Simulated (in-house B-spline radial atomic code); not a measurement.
# Ts¹⁰¹⁺: excited configurations

Wanted: excitation energies of Ts¹⁰¹⁺ as differences of total energies (ΔSCF).

The numbers are computed with in-house B-spline radial atomic code version 1 (Dirac-Hartree-Fock, average of configuration, Fermi nucleus, basis-set limit), except any that are marked as measured or tabulated.

## (1) Starting point

| Quantity | Value |
| --- | --- |
| element | tennessine (Z = 117) |
| charge | +101 |
| electrons | 16 |
| configuration | [Ne] 3s2 3p4 |
| Hamiltonian | Dirac-Coulomb |
| nucleus | Fermi, rms radius 6.129 fm |

The outer shells:

[Ne] 3s2 3p4
```
[Ne] core
3s [↑↓]
3p [↑↓][↑ ][↑ ]
```

The boxes draw the filling by Hund's rule, which heavy ions in jj coupling don't follow; these runs average over all states of the configuration.

The configuration is taken from the isoelectronic series, and need not be the lowest at this charge.

The run's settings:

```ini
Z = 117
electrons = 16.0
configuration = [Ne] 3s2 3p4
hamiltonian = dirac
method = hf
spin_polarised = False
nucleus = fermi
rms_radius = 6.128898200322215
mass_number = 294
atomic_mass = 294.21084
speed_of_light = 137.035999084
```

The reference is known from an earlier run: -37664.164806 hartree in all. Up to eight levels, counted from the top:

```tsv
orbital	occupation	energy (eV)	<r> (bohr)
1s1/2	2	-228622.3	0.008982
2s1/2	2	-56243.6	0.03651
2p1/2	2	-55330.1	0.02784
2p3/2	4	-41054.9	0.04180
3s1/2	2	-21932.0	0.09384
3p1/2	1.33333	-21565.2	0.08577
3p3/2	2.66667	-17660.9	0.1073
```

## (2) [Ne] 3s1 3p4 5s1

Changes to the settings of step 1:

```diff
@@ -2,3 +2,3 @@
 electrons = 16.0
-configuration = [Ne] 3s2 3p4
+configuration = [Ne] 3s1 3p4 5s1
 hamiltonian = dirac
```

Results of the run (chosen fields of its result record, rounded):

```text
status: converged
iterations: 13
energy [hartree]: {"total": -37113.5087989, "kinetic": 61999.6277063, "nuclear": -101234.691437, "coulomb": 2427.38152215, "exact_exchange": -305.826590036}
breit [hartree]: {"gaunt": 81.05994, "retardation": -6.672605, "frequency_dependence": -2.697588}
qed [hartree]: {"uehling": -42.19988, "wichmann_kroll": 2.720083}
recoil [hartree]: 0.0386508
orbitals [hartree, bohr; first row names the columns]:
  - ["name", "occ", "eps", "<r>"]
  - ["1s1/2", 2.0, -8411.6759, 0.0089814]
  - ["2s1/2", 2.0, -2074.3161, 0.036514]
  - ["2p1/2", 2.0, -2041.7197, 0.027823]
  - ["2p3/2", 4.0, -1516.1993, 0.041762]
  - ["3s1/2", 1.0, -800.05265, 0.094423]
  - ["3p1/2", 1.3333, -797.45048, 0.085539]
  - ["3p3/2", 2.6667, -653.07393, 0.10705]
  - ["5s1/2", 1.0, -266.88271, 0.29716]
sum_r [bohr^k]: {"-1": 866.6338, "1": 1.104798, "2": 0.1716463}
energy_minus_base [hartree]: 550.656007
```

It took 0.42 s on 1 thread, shared host.

energy_minus_base is the energy less that of the reference run.

## (3) Configuration [He] 2s2 2p5 3s2 3p4 7p1

Changes to the settings of step 2:

```diff
@@ -2,3 +2,3 @@
 electrons = 16.0
-configuration = [Ne] 3s1 3p4 5s1
+configuration = [He] 2s2 2p5 3s2 3p4 7p1
 hamiltonian = dirac
```

Results of the run:

```text
status: converged
iterations: 7
energy [hartree]: {"total": -36096.8476524, "kinetic": 60721.5618846, "nuclear": -98777.0719401, "coulomb": 2245.09896509, "exact_exchange": -286.436561975}
breit [hartree]: {"gaunt": 75.66489, "retardation": -6.151753, "frequency_dependence": -2.307367}
qed [hartree]: {"uehling": -42.60901, "wichmann_kroll": 2.735055}
recoil [hartree]: 0.04030895
orbitals [hartree, bohr; first row names the columns]:
  - ["name", "occ", "eps", "<r>"]
  - ["1s1/2", 2.0, -8433.5514, 0.0089769]
  - ["2s1/2", 2.0, -2086.708, 0.036401]
  - ["2p1/2", 1.6667, -2056.7699, 0.027697]
  - ["2p3/2", 3.3333, -1528.5449, 0.041527]
  - ["3s1/2", 2.0, -816.21895, 0.093305]
  - ["3p1/2", 1.3333, -803.63919, 0.085223]
  - ["3p3/2", 2.6667, -658.01563, 0.10667]
  - ["7p1/2", 0.33333, -122.30749, 0.61394]
  - ["7p3/2", 0.66667, -112.69909, 0.66736]
sum_r [bohr^k]: {"-1": 845.6479, "1": 1.509584, "2": 0.5532857}
energy_minus_base [hartree]: 1567.31715
```

It took 0.34 s on 1 thread, shared host.

Radial density 4πr²n(r) and radial functions P(r) = rR(r):

```tsv
r (bohr)	4πr²n	2p3/2	3p3/2	7p3/2
0.00106	102.4	0.0560	0.0347	0.0101
0.00159	141.0	0.1132	0.0699	0.0203
0.00238	180.9	0.2244	0.1382	0.0400
0.00357	211.1	0.4366	0.2676	0.0773
0.00535	216.2	0.8201	0.4986	0.1432
0.00803	191.2	1.4684	0.8791	0.2500
0.0120	162.0	2.4265	1.4088	0.3928
0.0181	170.4	3.6200	1.9589	0.5210
0.0271	191.7	4.5361	2.0479	0.4751
0.0406	141.2	4.4374	0.9863	0.0620
0.0609	79.18	2.9940	-1.3455	-0.5628
0.0913	77.06	1.1611	-3.2492	-0.4275
0.137	33.19	0.1946	-2.6423	0.7022
0.205	2.562	0.0088	-0.8176	-0.0092
0.308	0.3189	0.0000	-0.0679	-0.6695
0.462	0.9980	0.0000	-0.0008	1.1289
0.693	2.619	0.0000	-0.0001	-1.5628
1.04	0.2054	0.0000	0.0000	-0.5131
1.56	2.564e-05	0.0000	0.0000	-0.0061
2.34	8.665e-12	0.0000	0.0000	0.0000
```

On the record's full grid the radial density has clear maxima near r = 0.0044, 0.027, 0.46, 0.69 bohr.

## (4) [He] 2s2 2p5 3s2 3p4 6d1

Changes to the settings of step 3:

```diff
@@ -2,3 +2,3 @@
 electrons = 16.0
-configuration = [He] 2s2 2p5 3s2 3p4 7p1
+configuration = [He] 2s2 2p5 3s2 3p4 6d1
 hamiltonian = dirac
```

Results of the run:

```text
status: converged
iterations: 7
energy [hartree]: {"total": -36131.9458996, "kinetic": 60744.9913501, "nuclear": -98846.4332967, "coulomb": 2255.96635974, "exact_exchange": -286.470312692}
breit [hartree]: {"gaunt": 75.63293, "retardation": -6.151109, "frequency_dependence": -2.300992}
qed [hartree]: {"uehling": -42.60091, "wichmann_kroll": 2.734418}
recoil [hartree]: 0.04037996
orbitals [hartree, bohr; first row names the columns]:
  - ["name", "occ", "eps", "<r>"]
  - ["1s1/2", 2.0, -8432.8753, 0.0089768]
  - ["2s1/2", 2.0, -2085.944, 0.036401]
  - ["2p1/2", 1.6667, -2056.0116, 0.027697]
  - ["2p3/2", 3.3333, -1527.778, 0.041528]
  - ["3s1/2", 2.0, -815.52517, 0.093314]
  - ["3p1/2", 1.3333, -802.93013, 0.085232]
  - ["3p3/2", 2.6667, -657.34038, 0.10668]
  - ["6d3/2", 0.4, -152.81075, 0.46941]
  - ["6d5/2", 0.6, -149.79341, 0.47971]
sum_r [bohr^k]: {"-1": 846.2405, "1": 1.335695, "2": 0.3354201}
energy_minus_base [hartree]: 1532.21891
```

Wall time 0.42 s (1 thread, shared host).

## (5) Configuration [Ne] 3s2 3p3 6g1

Changes to the settings of step 4:

```diff
@@ -2,3 +2,3 @@
 electrons = 16.0
-configuration = [He] 2s2 2p5 3s2 3p4 6d1
+configuration = [Ne] 3s2 3p3 6g1
 hamiltonian = dirac
```

Results of the run:

```text
status: converged
iterations: 7
energy [hartree]: {"total": -37113.3299708, "kinetic": 62232.1628007, "nuclear": -101449.600482, "coulomb": 2415.68968199, "exact_exchange": -311.581971737}
breit [hartree]: {"gaunt": 80.72518, "retardation": -6.600134, "frequency_dependence": -2.582298}
qed [hartree]: {"uehling": -42.80549, "wichmann_kroll": 2.752354}
recoil [hartree]: 0.03968377
orbitals [hartree, bohr; first row names the columns]:
  - ["name", "occ", "eps", "<r>"]
  - ["1s1/2", 2.0, -8413.1997, 0.0089807]
  - ["2s1/2", 2.0, -2075.8709, 0.036485]
  - ["2p1/2", 2.0, -2042.7348, 0.027824]
  - ["2p3/2", 4.0, -1517.2267, 0.041761]
  - ["3s1/2", 2.0, -811.4234, 0.093623]
  - ["3p1/2", 1.0, -798.78363, 0.085541]
  - ["3p3/2", 2.0, -654.54887, 0.10698]
  - ["6g7/2", 0.44444, -146.36286, 0.42296]
  - ["6g9/2", 0.55556, -145.66773, 0.42581]
sum_r [bohr^k]: {"-1": 868.4942, "1": 1.224912, "2": 0.2731387}
energy_minus_base [hartree]: 550.834835
```

It took 0.4 s on 1 thread, shared host.

## (6) Run with [Ne] 3s2 3p3 6s1

Changes to the settings of step 5:

```diff
@@ -2,3 +2,3 @@
 electrons = 16.0
-configuration = [Ne] 3s2 3p3 6g1
+configuration = [Ne] 3s2 3p3 6s1
 hamiltonian = dirac
```

Results of the run:

```text
status: converged
iterations: 7
energy [hartree]: {"total": -37138.8862165, "kinetic": 62320.7736664, "nuclear": -101565.814343, "coulomb": 2418.1777955, "exact_exchange": -312.02333555}
breit [hartree]: {"gaunt": 80.88602, "retardation": -6.624787, "frequency_dependence": -2.579165}
qed [hartree]: {"uehling": -42.89283, "wichmann_kroll": 2.75732}
recoil [hartree]: 0.03971551
orbitals [hartree, bohr; first row names the columns]:
  - ["name", "occ", "eps", "<r>"]
  - ["1s1/2", 2.0, -8412.7493, 0.0089808]
  - ["2s1/2", 2.0, -2075.7115, 0.036487]
  - ["2p1/2", 2.0, -2042.4772, 0.027826]
  - ["2p3/2", 4.0, -1517.0735, 0.041765]
  - ["3s1/2", 2.0, -811.49625, 0.093628]
  - ["3p1/2", 1.0, -798.79968, 0.085554]
  - ["3p3/2", 2.0, -654.61824, 0.10699]
  - ["6s1/2", 1.0, -171.53312, 0.44424]
sum_r [bohr^k]: {"-1": 869.4907, "1": 1.244683, "2": 0.291325}
energy_minus_base [hartree]: 525.278589
```

It took 0.26 s on 1 thread, shared host.

## (7) All configurations in order

| net move | configuration | energy above the reference (eV) | largest <r> (bohr) |
| --- | --- | --- | --- |
| 3p → 6s | [Ne] 3s2 3p3 6s1 | 14293.6 | 0.444 |
| 3s → 5s | [Ne] 3s1 3p4 5s1 | 14984.1 | 0.297 |
| 3p → 6g | [Ne] 3s2 3p3 6g1 | 14989.0 | 0.426 |
| 2p → 6d | [He] 2s2 2p5 3s2 3p4 6d1 | 41693.8 | 0.480 |
| 2p → 7p | [He] 2s2 2p5 3s2 3p4 7p1 | 42648.9 | 0.667 |

Quantum defects of the promoted electron, δ = n − ζ/√(−2ε) with ζ = 102 and ε its orbital energy in hartree:

| promotion | δ |
| --- | --- |
| 3p → 6s | 0.493 |
| 3s → 5s | 0.585 |
| 3p → 6g | 0.030 |
| 2p → 6d | 0.131 |
| 2p → 7p | 0.301 |

What this shows: The energies run from 14293.6 eV (3p → 6s) to 42648.9 eV (2p → 7p). Koopmans' estimate of the ionisation threshold is 17660.9 eV; 2 configurations exceed it by over 2 % and could autoionise. Of those tabulated, the defect is largest for 5s (0.59) and least for 6g (0.03); at this charge much of the defect is relativistic. Two partly filled shells share a symmetry and can mix in the average, which may lower the energy, for: 3s → 5s; 2p → 6d; 2p → 7p. These are averages over configurations, without correlation, not spectroscopic levels.
